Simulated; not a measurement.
# CsAs3: one candidate of a structure search, part 2 of 2

Where does this trial cell of CsAs3 go when cell and atoms are let free?

DFT PBE, scalar-relativistic, plane waves, PAW. Earlier steps stand in the parts before.

## (4) Full relaxation

The end of the coarse run is made exact in the group found at a tolerance of 0.06 Å and reduced to its primitive cell.

File input.yaml:

```yaml
crystal:
  lattice:
    - [0.0, 3.7349859506, 3.7349859506]
    - [3.7349859506, 0.0, 3.7349859506]
    - [3.7349859506, 3.7349859506, 0.0]
  atoms:
    - { symbol: Cs, position: [0.5, 0.5, 0.5] }
    - { symbol: As, position: [0.75, 0.75, 0.75] }
    - { symbol: As, position: [0.25, 0.25, 0.25] }
    - { symbol: As, position: [0.0, 0.0, 0.0] }
basis:
  ecutwfc: 420
kpoints:
  mp_grid: { grid: [12, 12, 12] }
hamiltonian:
  xc: pbe
scf:
  occupations: { method: gaussian, width: 0.1 }
output:
  forces: true
  stress: true
  eigenvalues: true
relax:
  adjacent_minimum: "off"
  f_tol: 0.01
  max_steps: 80
  cell: { stress_tol: 0.05 }
```

Run with:

```
$ dft run input.yaml --threads 1 --pin off --max-ram 2560MiB --backend cpu --events-out ev --progress --plain --runs-dir out
```

Log, cut to the lines that bear on the results:

```text
Warning: RAYON_NUM_THREADS=1 ignored (pool sized by the plan → 1); use --threads N
[...]
Pseudopotentials: kind: paw
Pseudopotential: Cs, paw, valence charge 9, recommended cutoff 420 eV (normal), Cs.paw
Pseudopotential: As, paw, valence charge 15, recommended cutoff 420 eV (normal), As.paw
Functional definition: PBE
[...]
Crystal: 4 atoms, lattice volume = 104.207 Å³
Basis set: ecut = 420 eV, 2085 PW (Γ), exchange–correlation on 72×72×72 points (8 copies of the dense FFT grid, shifted against one another)
Bands: 33, of which v1, the nominal top of the filled ones, is band 27 counted from 1 (26 counted from 0)
Symmetry: 48 space group operations
Space group: Fm-3m (ITA 225), of the structure as read, at distance tolerance 4.7e-5 Å
k-points: 72 of 1728
[...]
SCF iter   1: F=—  HF=-20236.761483 eV  |F-HF|=—  |Δ(HF+E_count)|=         —  Δρ=2.99e-3  dr2=2.14e-2  ethr=1.77e-3  ⟨swp⟩=7.6  Hψ=9783  notcnv=0
[...]
--- Stress (GPa, compression-positive) ---
        0.020787      -0.000000      -0.000000
       -0.000000       0.020787      -0.000000
       -0.000000      -0.000000       0.020787
  P = ⅓ Tr σ = 0.0208 GPa (0.208 kbar)
--- Band table (eV; the first three rows and the last of 72) ---
[...]
--- Relaxed structure (2 steps of the walk, 2 accepted, 1 SCFs on fresh bases) ---
  F+E_penalty+E_count = -20236.75873916 eV   max|allowed force component| = 2.371e-17 eV/Å   (the final SCF, on the basis selected at the relaxed cell)
  cell:  # Å, volume = 105.4995 Å³
    - [4.139989776727667e-35, 3.750364558764452, 3.750364558764452]
    - [3.750364558764452, 2.86614676850377e-35, 3.750364558764452]
    - [3.750364558764452, 3.750364558764452, -1.2738430082238974e-35]
  atoms:
    - { symbol: Cs, position: [0.49999999999999994, 0.49999999999999994, 0.49999999999999994] }
    - { symbol: As, position: [0.75, 0.75, 0.75] }
    - { symbol: As, position: [0.24999999999999997, 0.24999999999999997, 0.24999999999999997] }
    - { symbol: As, position: [-8.03010959785868e-35, 6.808136398184534e-35, 8.124107536295153e-35] }
```

Wall time 85 s (1 thread of Arm Neoverse N1, shared host); peak memory 0.49 GiB.

The steps of the relaxation:

```
step  energy from step 1 (eV/cell)  largest force component (eV/Å)  pressure (GPa)  volume (Å³)
   1                        0.0000                          0.0000            0.50       104.21
   2                       -0.0019                          0.0000            0.02       105.50
   3                       -0.0021                          0.0000            0.02       105.50
```

Step 1 is the start. Step 3 repeats the geometry before it on a plane-wave basis chosen anew for that cell, so its energy need not be comparable with the rows above.

Lengths and angles in the start's conventional setting:

|  | before | after | change |
| --- | --- | --- | --- |
| a (Å) | 7.470 | 7.501 | +0.4 % |
| b (Å) | 7.470 | 7.501 | +0.4 % |
| c (Å) | 7.470 | 7.501 | +0.4 % |
| volume (Å³/atom) | 26.05 | 26.37 | +1.2 % |
| shortest distance (Å) | 3.235 | 3.248 | +0.4 % |
| space group (0.01 Å) | Fm-3m | Fm-3m | same |

The run keeps the 48 symmetry operations of the start, so it could not have lowered the symmetry.

## (5) Outcome

The summary covers parts 1 to 2. Changes of volume or cell count from the first structure of part 1.

```
                              quantity                                                                      value
symmetry at the end (tolerance 0.05 Å)                                                space group Fm-3m (No. 225)
                     conventional cell  a = 7.501 Å, b = 7.501 Å, c = 7.501 Å, α = 90.00°, β = 90.00°, γ = 90.00°
                                volume                                                              26.37 Å³/atom
              energy over the elements                                                              +0.61 eV/atom
                       gap on the mesh                                                               none (metal)
```

In words: The space group Fm-3m (No. 225) is kept, and the volume per atom shrinks by 27.8 % from the first guess. The formation energy is positive, so the separate elements lie lower. No finished test with a distortion of lower symmetry is shown, so the end may be a saddle point.
